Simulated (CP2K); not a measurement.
# Si2H3ClF2 (SMILES F[SiH](F)[SiH2]Cl) at PM6

What is the vertical ionisation energy of Si2H3ClF2 at PM6? 

The results are computed with CP2K 2026.2.

2 further runs of the same task are left out: 1 that didn't finish, 1 set aside as unsound or not needed.

## Step 1: The system as given

Si2H3ClF2: 8 atoms, total charge 0, spin state singlet. As SMILES, `F[SiH](F)[SiH2]Cl`. Geometry: relaxed at GFN2-xTB. This is one conformer, not always the lowest.

Bond lengths: F1–Si2 1.603 Å, Si2–F3 1.603 Å, Si2–Si4 2.301 Å, Si4–Cl5 2.010 Å, Si2–H6 1.449 Å, Si4–H7 1.466 Å, Si4–H8 1.465 Å. Some angles: F1–Si2–F3 100.3°, F1–Si2–Si4 112.1°, F3–Si2–Si4 112.2°, Si2–Si4–Cl5 114.1°, F1–Si2–H6 104.5°, F3–Si2–H6 104.6°, Si4–Si2–H6 120.8°, Si2–Si4–H7 110.1°, Si2–Si4–H8 110.1°, Cl5–Si4–H7 107.4°.

## Step 2: Energy and gradient at PM6

Contents of gas.inp:

```
&GLOBAL
  PROJECT_NAME gas
  RUN_TYPE ENERGY_FORCE
  PRINT_LEVEL MEDIUM
&END GLOBAL

&FORCE_EVAL
  METHOD QS
  &DFT
    CHARGE 0
    MULTIPLICITY 1
    ! Quickstep
    &QS
      METHOD PM6
      EPS_DEFAULT 1.0E-10
      &SE
        &COULOMB
          CUTOFF [angstrom] 50
          RC_RANGE [angstrom] 0
        &END COULOMB
        &EXCHANGE
          CUTOFF [angstrom] 50
          RC_RANGE [angstrom] 0
        &END EXCHANGE
      &END SE
    &END QS
    &POISSON
      PERIODIC NONE
      POISSON_SOLVER ANALYTIC
    &END POISSON
    &SCF
      SCF_GUESS ATOMIC
      EPS_SCF 1.0E-07
      MAX_SCF 30
      &OT ON
        MINIMIZER DIIS
        PRECONDITIONER FULL_SINGLE_INVERSE
      &END OT
      &OUTER_SCF
        EPS_SCF 1.0E-07
        MAX_SCF 8
      &END OUTER_SCF
    &END SCF
    ! extra output
    &PRINT
      &MOMENTS
        PERIODIC F
        REFERENCE COM
        MAX_MOMENT 1
      &END MOMENTS
      &MO_CUBES
        NLUMO 3
        NHOMO -1
        WRITE_CUBE F
      &END MO_CUBES
      &HIRSHFELD OFF
      &END HIRSHFELD
    &END PRINT
  &END DFT
  ! structure
  &SUBSYS
    ! vacuum box
    &CELL
      ABC [angstrom] 16.7 15.9 14.6
      PERIODIC NONE
    &END CELL
    &COORD
      SCALED T
      F    0.41011527   0.57957170   0.41257295
      Si   0.43393503   0.53816415   0.50886952
      F    0.45253683   0.62108113   0.56754281
      Si   0.54387994   0.45166289   0.49683596
      Cl   0.64098713   0.50770943   0.44301199
      H    0.35901287   0.50695220   0.54558116
      H    0.56645299   0.41980377   0.58742705
      H    0.52489611   0.37891887   0.43914829
    &END COORD
  &END SUBSYS
  ! extra output
  &PRINT
    &FORCES ON
    &END FORCES
  &END PRINT
&END FORCE_EVAL
```

Command:

```console
$ OMP_NUM_THREADS=1 cp2k.psmp -i gas.inp > gas.out 2>&1
```

Log:

```text
CP2K| version string:                                       CP2K version 2026.2
 CP2K| Input file name                                                   gas.inp

 GLOBAL| Basis set file name                                           BASIS_SET
 GLOBAL| Potential file name                                           POTENTIAL
 GLOBAL| Coordinate file name                                      __STD_INPUT__
 GLOBAL| Method name                                                        CP2K
 GLOBAL| Project name                                                        gas
 GLOBAL| Run type                                                   ENERGY_FORCE
 GLOBAL| FFT library                                                       FFTW3
 GLOBAL| Diagonalization library                                       ScaLAPACK
 GLOBAL| Global print level                                               MEDIUM
 GLOBAL| Total number of message passing processes                             1
 GLOBAL| Number of threads for this process                                    1
 GLOBAL| CPU model name                          AMD EPYC 9R45 96-Core Processor

 CELL| Volume [angstrom^3]:                                          3876.738000
 CELL| Vector a [angstrom]:      16.700     0.000     0.000   |a| =    16.700000
 CELL| Vector b [angstrom]:       0.000    15.900     0.000   |b| =    15.900000
 CELL| Vector c [angstrom]:       0.000     0.000    14.600   |c| =    14.600000
 CELL| Angle (b,c), alpha [degree]:                                    90.000000
 CELL| Angle (a,c), beta  [degree]:                                    90.000000
 CELL| Angle (a,b), gamma [degree]:                                    90.000000
 CELL| Numerically orthorhombic:                                             YES
 CELL| Periodicity                                                          NONE

 GENERATE|  Preliminary Number of Bonds generated:                             0
 GENERATE|  Achieved consistency in connectivity generation.

                                   2008 - 2015

 SEMIEMPIRICAL|                             Coulomb Integral cutoff/taper values
 SEMIEMPIRICAL| Cutoff [a.u.]                                             94.486
 SEMIEMPIRICAL| Taper  [a.u.]                                             94.486
 SEMIEMPIRICAL| Range  [a.u.]                                              0.000

 SEMIEMPIRICAL|                            Exchange Integral cutoff/taper values
 SEMIEMPIRICAL| Cutoff [a.u.]                                             94.486
 SEMIEMPIRICAL| Taper  [a.u.]                                             94.486
 SEMIEMPIRICAL| Range  [a.u.]                                              0.000

 ATOMIC KIND INFORMATION

  1. Atomic kind: F                                     Number of atoms:       2

     Orbital Basis Set                                           Fluorine_STO-6G

       Number of orbital shell sets:                                           2
       Number of orbital shells:                                               2
       Number of primitive Cartesian functions:                               12
       Number of Cartesian basis functions:                                    4
       Number of spherical basis functions:                                    4
       Norm type:                                                              2

     AE Potential information for                                       Fluorine
       Gaussian exponent of the core charge distribution:               3.858025
       Electronic configuration (s p d ...):                       2   5   0   0

  2. Atomic kind: Si                                    Number of atoms:       2

     Orbital Basis Set                                            Silicon_STO-6G

       Number of orbital shell sets:                                           3
       Number of orbital shells:                                               3
       Number of primitive Cartesian functions:                               18
       Number of Cartesian basis functions:                                   10
       Number of spherical basis functions:                                    9
       Norm type:                                                              2

     AE Potential information for                                        Silicon
       Gaussian exponent of the core charge distribution:               1.623245
       Electronic configuration (s p d ...):                       2   2   0   0

  3. Atomic kind: Cl                                    Number of atoms:       1

     Orbital Basis Set                                           Chlorine_STO-6G

       Number of orbital shell sets:                                           3
       Number of orbital shells:                                               3
       Number of primitive Cartesian functions:                               18
       Number of Cartesian basis functions:                                   10
       Number of spherical basis functions:                                    9
       Norm type:                                                              2

     AE Potential information for                                       Chlorine
       Gaussian exponent of the core charge distribution:               2.040608
       Electronic configuration (s p d ...):                       2   5   0   0

  4. Atomic kind: H                                     Number of atoms:       3

     Orbital Basis Set                                           Hydrogen_STO-6G

       Number of orbital shell sets:                                           1
       Number of orbital shells:                                               1
       Number of primitive Cartesian functions:                                6
       Number of Cartesian basis functions:                                    1
       Number of spherical basis functions:                                    1
       Norm type:                                                              2

     AE Potential information for                                       Hydrogen
       Gaussian exponent of the core charge distribution:              12.500000
       Electronic configuration (s p d ...):                       1   0   0   0

 MOLECULE KIND INFORMATION

 All atoms are their own molecule, skipping detailed information

 TOTAL NUMBERS AND MAXIMUM NUMBERS

  Total number of            - Atomic kinds:                                   4
                             - Atoms:                                          8
                             - Shell sets:                                    16
                             - Shells:                                        16
                             - Primitive Cartesian functions:                 96
                             - Cartesian basis functions:                     41
                             - Spherical basis functions:                     38

  Maximum angular momentum of the orbital basis functions:                     2

 MODULE QUICKSTEP: ATOMIC COORDINATES IN ANGSTROM

   Atom Kind Element         X             Y             Z       Z(eff)     Mass
      1    1 F     9      6.848925      9.215190      6.023565   7.0000  18.9984
      2    2 Si   14      7.246715      8.556810      7.429495   4.0000  28.0855
      3    1 F     9      7.557365      9.875190      8.286125   7.0000  18.9984
[... 4 lines of this table left out ...]
      8    4 H     1      8.765765      6.024810      6.411565   1.0000   1.0079

 SCF PARAMETERS         Density guess:                                    ATOMIC
                        --------------------------------------------------------
                        max_scf:                                              30
                        max_scf_history:                                       0
                        max_diis:                                              4
                        --------------------------------------------------------
                        eps_scf:                                        1.00E-07
                        eps_scf_history:                                0.00E+00
                        eps_diis:                                       0.00E+00
                        eps_eigval:                                     1.00E-05
                        --------------------------------------------------------
                        level_shift [a.u.]:                             0.000000
                        --------------------------------------------------------
                        Outer loop SCF in use
                        No variables optimised in outer loop
                        eps_scf                                         1.00E-07
                        max_scf                                                8
                        No outer loop optimization
                        step_size                                       5.00E-01

 PW_GRID| Information for grid number                                          1
 PW_GRID| Cutoff [a.u.]                                                      1.0
 PW_GRID| spherical cutoff:                                                   NO
 PW_GRID|   Bounds   1             -7       7                Points:          15
 PW_GRID|   Bounds   2             -7       7                Points:          15
 PW_GRID|   Bounds   3             -7       7                Points:          15
 PW_GRID| Volume element (a.u.^3)   7.752         Volume (a.u.^3)     26161.5251
 PW_GRID| Grid span                                                    FULLSPACE

 POISSON| Solver                                                        ANALYTIC
 POISSON| Periodicity                                                       NONE

 Extrapolation method: initial_guess

 Number of electrons:                                                         32
 Number of occupied orbitals:                                                 16
 Number of molecular orbitals:                                                16

 Number of orbital functions:                                                 38
 Number of independent orbital functions:                                     38

 SCF WAVEFUNCTION OPTIMIZATION

  ----------------------------------- OT ---------------------------------------
  Minimizer      : DIIS                : direct inversion
                                         in the iterative subspace
                                         using   7 DIIS vectors
                                         safer DIIS on
  Preconditioner : FULL_SINGLE_INVERSE : inversion of
                                         H + eS - 2*(Sc)(c^T*H*c+const)(Sc)^T
  Precond_solver : DEFAULT
  stepsize       :    0.08000000                  energy_gap     :    0.08000000
  eps_taylor     :   0.10000E-15                  max_taylor     :             4
  ----------------------------------- OT ---------------------------------------

  Step     Update method      Time    Convergence         Total energy    Change
  ------------------------------------------------------------------------------
     1 OT DIIS     0.80E-01    0.0     0.24679326       -45.9758797107 -4.60E+01
     2 OT DIIS     0.80E-01    0.0     0.11738862       -47.7549254846 -1.78E+00
     3 OT DIIS     0.80E-01    0.0     0.09012836       -48.1980772423 -4.43E-01
[... 26 lines of this table left out ...]
    30 OT DIIS     0.80E-01    0.0     0.00813252       -50.8950006522 -2.97E-02

  Leaving inner SCF loop after reaching    30 steps.

  Core-core repulsion energy [eV]:                           1845.15519206351746
  Core Hamiltonian energy [eV]:                             -2291.40966615712114
  Two-electron integral energy [eV]:                        -1877.33785006433959
  Electronic energy [eV]:                                   -3230.07859118929127

  Total energy [eV]:                                        -1384.92339912577381

  Atomic reference energy [eV]:                              1378.89591292309638
  Heat of formation [kcal/mol]:                              -138.99714489566813

  outer SCF iter =    1 RMS gradient =   0.81E-02 energy =        -50.8950006522

  ----------------------------------- OT ---------------------------------------
  Minimizer      : DIIS                : direct inversion
                                         in the iterative subspace
                                         using   7 DIIS vectors
                                         safer DIIS on
  Preconditioner : FULL_SINGLE_INVERSE : inversion of
                                         H + eS - 2*(Sc)(c^T*H*c+const)(Sc)^T
  Precond_solver : DEFAULT
  stepsize       :    0.08000000                  energy_gap     :    0.08000000
  eps_taylor     :   0.10000E-15                  max_taylor     :             4
  ----------------------------------- OT ---------------------------------------

  Step     Update method      Time    Convergence         Total energy    Change
  ------------------------------------------------------------------------------
     1 OT DIIS     0.80E-01    0.0     0.02168009       -50.9034773088 -8.48E-03
     2 OT DIIS     0.80E-01    0.0     0.01904906       -50.9245500709 -2.11E-02
     3 OT DIIS     0.80E-01    0.0     0.01590038       -50.9529110852 -2.84E-02
[... 24 lines of this table left out ...]
    28 OT DIIS     0.80E-01    0.0     0.00000009       -51.0089627043 -2.29E-12

  *** SCF run converged in    28 steps ***

  Core-core repulsion energy [eV]:                           1845.15519206351746
  Core Hamiltonian energy [eV]:                             -2291.12291243381787
  Two-electron integral energy [eV]:                        -1884.11348780336516
  Electronic energy [eV]:                                   -3233.17965633550011

  Total energy [eV]:                                        -1388.02446427198288

  Atomic reference energy [eV]:                              1378.89591292309638
  Heat of formation [kcal/mol]:                              -210.50941169556353

  outer SCF iter =    2 RMS gradient =   0.94E-07 energy =        -51.0089627043
  outer SCF loop converged in   2 iterations or   58 steps

 POPULATION ANALYSIS

  # Atom   Element   Kind        Atomic population                    Net charge
       1      F         1                 7.333007                     -0.333007
       3      F         1                 7.333071                     -0.333071
       2      Si        2                 3.367710                      0.632290
[... 4 lines of this table left out ...]
       8      H         4                 1.038301                     -0.038301
 # Total charge                          32.000000                     -0.000000

 SE_DIPOLE| Dipole type                                             non-periodic
 SE_DIPOLE| Moment [a.u.]           0.15751343       1.03738109      -0.35504890
 SE_DIPOLE| Moment [Debye]          0.40035916       2.63675947      -0.90244419
 SE_DIPOLE| Derivative [a.u.]       0.00000000       0.00000000       0.00000000

 *** WARNING in qs_scf_post_se.F:140 :: Printing of MO cube files not ***
 *** implemented for Semi-Empirical method.                           ***

 ENERGY| Total FORCE_EVAL ( QS ) energy [hartree]            -51.008962704319970

 FORCES| Atomic forces [hartree/bohr]
 FORCES|   Atom     x               y               z               |f|
 FORCES|      1  4.81471239E-03 -8.98314628E-03  4.05634313E-03   1.09696077E-02
 FORCES|      2  1.61246269E-02  9.70198285E-03 -8.00799084E-03   2.04514054E-02
 FORCES|      3  3.27830560E-03 -1.04568229E-02 -8.99804541E-04   1.09955483E-02
[... 5 lines of this table left out ...]
 FORCES| Sum    -5.82867088E-16  3.60822483E-16 -6.10622664E-16
 FORCES| Total atomic force                                       9.18034282E-16

 MEMORY| Estimated peak process memory [MiB]                                 190

 -------------------------------------------------------------------------------
 ----                             MULTIGRID INFO                            ----
 -------------------------------------------------------------------------------
 total grid count     :          2970              cutoff [a.u.]            1.00

 -------------------------------------------------------------------------------
 -                                                                             -
 -                                T I M I N G                                  -
 -                                                                             -
 -------------------------------------------------------------------------------
 SUBROUTINE                       CALLS  ASD         SELF TIME        TOTAL TIME
                                MAXIMUM       AVERAGE  MAXIMUM  AVERAGE  MAXIMUM
 CP2K                                 1  1.0    0.003    0.003    0.415    0.415
 qs_forces                            1  2.0    0.000    0.000    0.406    0.406
 qs_energies                          1  3.0    0.000    0.000    0.404    0.404
 scf_env_do_scf                       1  4.0    0.000    0.000    0.400    0.400
 scf_env_do_scf_inner_loop           58  5.0    0.004    0.004    0.390    0.390
 qs_scf_new_mos                      58  6.0    0.000    0.000    0.347    0.347
 qs_scf_loop_do_ot                   58  7.0    0.000    0.000    0.347    0.347
 ot_scf_mini                         58  8.0    0.000    0.000    0.331    0.331
 dbcsr_multiply_generic            1222 11.2    0.017    0.017    0.281    0.281
 ot_mini                             58  9.0    0.000    0.000    0.213    0.213
 qs_ot_get_derivative                58 10.0    0.000    0.000    0.175    0.175
 make_m2s                          2444 12.2    0.008    0.008    0.139    0.139
 qs_ot_get_derivative_diag           55 11.0    0.001    0.001    0.131    0.131
 qs_ot_get_p                         60  8.9    0.000    0.000    0.091    0.091
 make_images                       2444 13.2    0.023    0.023    0.084    0.084
 -------------------------------------------------------------------------------

 -------------------------------------------------------------------------------
```

It took 1.2 s on 1 thread of AMD EPYC 9R45 (Zen 5), shared host; peak memory 0.19 GiB.

[end of part 1 of 2]
